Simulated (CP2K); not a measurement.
**PM6 run of C3BN3 (SMILES N#CB(C#N)C#N)**

Aim: the vertical electron affinity of C3BN3 at PM6, from 2 runs. 

Program for the calculation: CP2K 2026.2.

3 further runs of the same task are left out: 1 that didn't finish, 2 set aside as unsound or not needed.

### Step 1. The structure to begin with

C3BN3 has 7 atoms, charge 0, and is taken as a singlet. SMILES: `N#CB(C#N)C#N`. The shape is that of a PBE0-D4/def2-TZVP optimisation.

Bond lengths: N1–C2 1.153 Å, C2–B3 1.519 Å, B3–C4 1.519 Å, C4–N5 1.153 Å, B3–C6 1.519 Å, C6–N7 1.153 Å. Angles: N1–C2–B3 180.0°, C2–B3–C4 120.0°, C2–B3–C6 120.0°, C4–B3–C6 120.0°, B3–C4–N5 180.0°, B3–C6–N7 180.0°.

### Step 2. Energy and forces at PM6

Contents of calc.inp:

```
&GLOBAL
   PROJECT calc
   RUN_TYPE ENERGY_FORCE
   PRINT_LEVEL MEDIUM
&END

&FORCE_EVAL
   METHOD Quickstep
   &DFT
      &QS
         METHOD PM6
         EPS_DEFAULT 1.0E-10
         &SE
            &COULOMB
               CUTOFF [angstrom] 50
               RC_RANGE [angstrom] 0
            &END
            &EXCHANGE
               CUTOFF [angstrom] 50
               RC_RANGE [angstrom] 0
            &END
         &END
      &END
      &POISSON
         PERIODIC NONE
         POISSON_SOLVER ANALYTIC
      &END
      &SCF
         SCF_GUESS ATOMIC
         EPS_SCF 1.0E-07
         MAX_SCF 40
         &OT
            MINIMIZER CG
            PRECONDITIONER FULL_ALL
         &END
         &OUTER_SCF
            EPS_SCF 1.0E-07
            MAX_SCF 5
         &END
      &END
      &PRINT
         &MOMENTS
            PERIODIC F
            REFERENCE COM
            MAX_MOMENT 1
         &END
         &MO_CUBES
            NLUMO 1
            NHOMO -1
            WRITE_CUBE F
         &END
         &HIRSHFELD OFF
         &END
      &END
   &END
   &SUBSYS
      &CELL
         ABC 15.3 16.6 14.8
         PERIODIC NONE
      &END
      &COORD
         N      9.280450     6.011350     8.785250
         C      8.770450     6.923050     8.298050
         B      8.098350     8.124550     7.655950
         C      6.916350     7.924950     6.722850
         N      6.019550     7.773550     6.014750
         C      8.608350     9.525650     7.946950
         N      8.995250    10.588650     8.167650
      &END
   &END
   &PRINT
      &FORCES ON
      &END
   &END
&END
```

Launch:

```bash
$ OMP_NUM_THREADS=1 cp2k.psmp calc.inp > calc.out
```

Standard output:

```text
CP2K| version string:                                       CP2K version 2026.2
[...]
 GLOBAL| Method name                                                        CP2K
[...]
 GLOBAL| Run type                                                   ENERGY_FORCE
[...]
                             - Atoms:                                          7
[...]
                             - Spherical basis functions:                     28
[...]
 Number of electrons:                                                         30
[...]
     1 OT CG       0.15E+00    0.0     0.38257996       -28.6954869047 -2.87E+01
[...]
     7 OT CG       0.36E+00    0.0     0.00000002       -35.2221091910 -7.67E-13
  *** SCF run converged in     7 steps ***
  Core-core repulsion energy [eV]:                           1974.70048591797354
  Core Hamiltonian energy [eV]:                             -1518.85551334923912
  Two-electron integral energy [eV]:                        -2828.57461200437592
  Electronic energy [eV]:                                   -2933.14281935142708
  Total energy [eV]:                                         -958.44233343345365
  Atomic reference energy [eV]:                               962.81216971051401
  Heat of formation [kcal/mol]:                               100.77082646877119
[...]
 SE_DIPOLE| Moment [Debye]          0.00029834       0.00003900      -0.00010962
 SE_DIPOLE| Derivative [a.u.]       0.00000000       0.00000000       0.00000000
 *** WARNING in qs_scf_post_se.F:140 :: Printing of MO cube files not ***
 *** implemented for Semi-Empirical method.                           ***
 ENERGY| Total FORCE_EVAL ( QS ) energy [hartree]            -35.222109190985847
 FORCES| Atomic forces [hartree/bohr]
 FORCES|   Atom     x               y               z               |f|
 FORCES|      1  2.22996786E-03 -3.98695357E-03  2.13135967E-03   5.04095720E-03
 FORCES|      2  2.53631887E-03 -4.53151051E-03  2.42171100E-03   5.72993761E-03
 FORCES|      3  1.32154429E-05  3.29311531E-05  1.22424419E-05   3.75364644E-05
 FORCES|      4 -4.38306147E-03 -7.30677446E-04 -3.46746984E-03   5.63635205E-03
 FORCES|      5 -3.99182905E-03 -6.76121492E-04 -3.14732542E-03   5.12810850E-03
 FORCES|      6  1.79992713E-03  4.96433744E-03  1.02323419E-03   5.37879095E-03
 FORCES|      7  1.79546123E-03  4.92799442E-03  1.02624796E-03   5.34434232E-03
 FORCES| Sum     0.00000000E+00  9.02056208E-16 -2.08166817E-16
 FORCES| Total atomic force                                       9.25763914E-16
[...]
```

Wall time 1.1 s (1 thread of Arm Neoverse N1, shared host); peak memory 0.14 GiB.

### Step 3. The doublet anion at the same level

Contents of calc.inp:

```
&GLOBAL
 PROJECT_NAME calc
 RUN_TYPE ENERGY_FORCE
 PRINT_LEVEL MEDIUM
&END GLOBAL

&FORCE_EVAL
 METHOD QUICKSTEP
 &DFT
  CHARGE -1
  MULTIPLICITY 2
  SPIN_POLARIZED T
  &QS
   METHOD PM6
   EPS_DEFAULT 1.0E-10
   &SE
    &COULOMB
     CUTOFF [angstrom] 50
     RC_RANGE [angstrom] 0
    &END COULOMB
    &EXCHANGE
     CUTOFF [angstrom] 50
     RC_RANGE [angstrom] 0
    &END EXCHANGE
   &END SE
  &END QS
  # isolated system
  &POISSON
   PERIODIC NONE
   POISSON_SOLVER ANALYTIC
  &END POISSON
  &SCF
   SCF_GUESS ATOMIC
   EPS_SCF 1.0E-07
   MAX_SCF 100
   ADDED_MOS 4
   &DIAGONALIZATION
    ALGORITHM STANDARD
   &END DIAGONALIZATION
   &MIXING
    METHOD DIRECT_P_MIXING
    ALPHA 0.4
   &END MIXING
  &END SCF
  # extra output
  &PRINT
   &MOMENTS
    PERIODIC F
    REFERENCE COM
    MAX_MOMENT 1
   &END MOMENTS
   &MO ON
    ENERGIES T
    OCCUPATION_NUMBERS T
    NDIGITS 6
    &EACH
     QS_SCF 0
    &END EACH
    ADD_LAST NUMERIC
   &END MO
   &HIRSHFELD OFF
   &END HIRSHFELD
  &END PRINT
 &END DFT
 &SUBSYS
  &CELL
   ABC 15.3 16.6 14.8
   PERIODIC NONE
  &END CELL
  &COORD
   N      9.280450     6.011350     8.785250
   C      8.770450     6.923050     8.298050
   B      8.098350     8.124550     7.655950
   C      6.916350     7.924950     6.722850
   N      6.019550     7.773550     6.014750
   C      8.608350     9.525650     7.946950
   N      8.995250    10.588650     8.167650
  &END COORD
 &END SUBSYS
 &PRINT
  &FORCES ON
  &END FORCES
 &END PRINT
&END FORCE_EVAL
```

Launch:

```bash
$ OMP_NUM_THREADS=1 cp2k.psmp -i calc.inp -o calc.out
```

Standard output:

```text
CP2K| version string:                                       CP2K version 2026.2
[...]
 GLOBAL| Method name                                                        CP2K
[...]
 GLOBAL| Run type                                                   ENERGY_FORCE
[...]
                             - Atoms:                                          7
[...]
                             - Spherical basis functions:                     28
[...]
 Number of electrons:                                                         16
[...]
     1 P_Mix/Diag. 0.40E+00    0.0     0.44555909       -27.5199658667 -2.75E+01
[...]
    29 DIIS/Diag.  0.55E-07    0.0     0.00000006       -35.3372262368 -1.63E-13
  *** SCF run converged in    29 steps ***
  Core-core repulsion energy [eV]:                           1974.70048591797354
  Core Hamiltonian energy [eV]:                             -1546.01179958241642
  Two-electron integral energy [eV]:                        -2780.52702778345201
  Electronic energy [eV]:                                   -2936.27531347414242
  Total energy [eV]:                                         -961.57482755616900
  Atomic reference energy [eV]:                               962.81216971051401
  Heat of formation [kcal/mol]:                                28.53379019542617
[...]
 SE_DIPOLE| Moment [Debye]          0.00008265      -0.00070266      -0.00027816
 SE_DIPOLE| Derivative [a.u.]       0.00000000       0.00000000       0.00000000
 ENERGY| Total FORCE_EVAL ( QS ) energy [hartree]            -35.337226236823284
 FORCES| Atomic forces [hartree/bohr]
 FORCES|   Atom     x               y               z               |f|
 FORCES|      1  1.04713835E-02 -1.87198771E-02  1.00045005E-02   2.36679890E-02
 FORCES|      2 -1.31412949E-02  2.34953266E-02 -1.25556137E-02   2.97046703E-02
 FORCES|      3  1.18027669E-05  2.20233682E-05  1.12282056E-05   2.73935514E-05
 FORCES|      4  2.31843611E-02  3.92423053E-03  1.82963199E-02   2.97937830E-02
 FORCES|      5 -1.84826558E-02 -3.12253979E-03 -1.45884123E-02   2.37524861E-02
 FORCES|      6 -1.00878418E-02 -2.76956678E-02 -5.75900687E-03   3.00329939E-02
 FORCES|      7  8.04424523E-03  2.20965042E-02  4.59098431E-03   2.39591844E-02
 FORCES| Sum     4.99600361E-16  6.93889390E-16  4.30211422E-16
 FORCES| Total atomic force                                       9.57165019E-16
[...]
```

Run time: 0.48 s. Hardware: 1 thread of Arm Neoverse N1, shared host; peak memory 0.14 GiB.

### Step 4. Outcome

At PM6:

| quantity | value |
| --- | --- |
| singlet C3BN3: total energy | -35.22211 Eh |
| singlet C3BN3: dipole moment | 0.00 D |
| singlet C3BN3: heat of formation | 100.8 kcal/mol |
| singlet C3BN3: largest force on an atom | 0.295 eV/Å |
| doublet anion: total energy | -35.33723 Eh |
| doublet anion: HOMO energy (highest over α and β) | -3.71 eV |
| doublet anion: LUMO energy (lowest over α and β) | 3.02 eV |
| doublet anion: heat of formation at this unrelaxed shape | 28.5 kcal/mol |
| doublet anion: largest force on an atom | 1.544 eV/Å |
| vertical electron affinity (to the doublet anion) | 3.132 eV |

What this shows: At fixed nuclei the extra electron is bound by 3.13 eV (302 kJ/mol). The largest force (singlet C3BN3) is 0.29 eV/Å: the shape isn't a stationary point for this species at this level. 
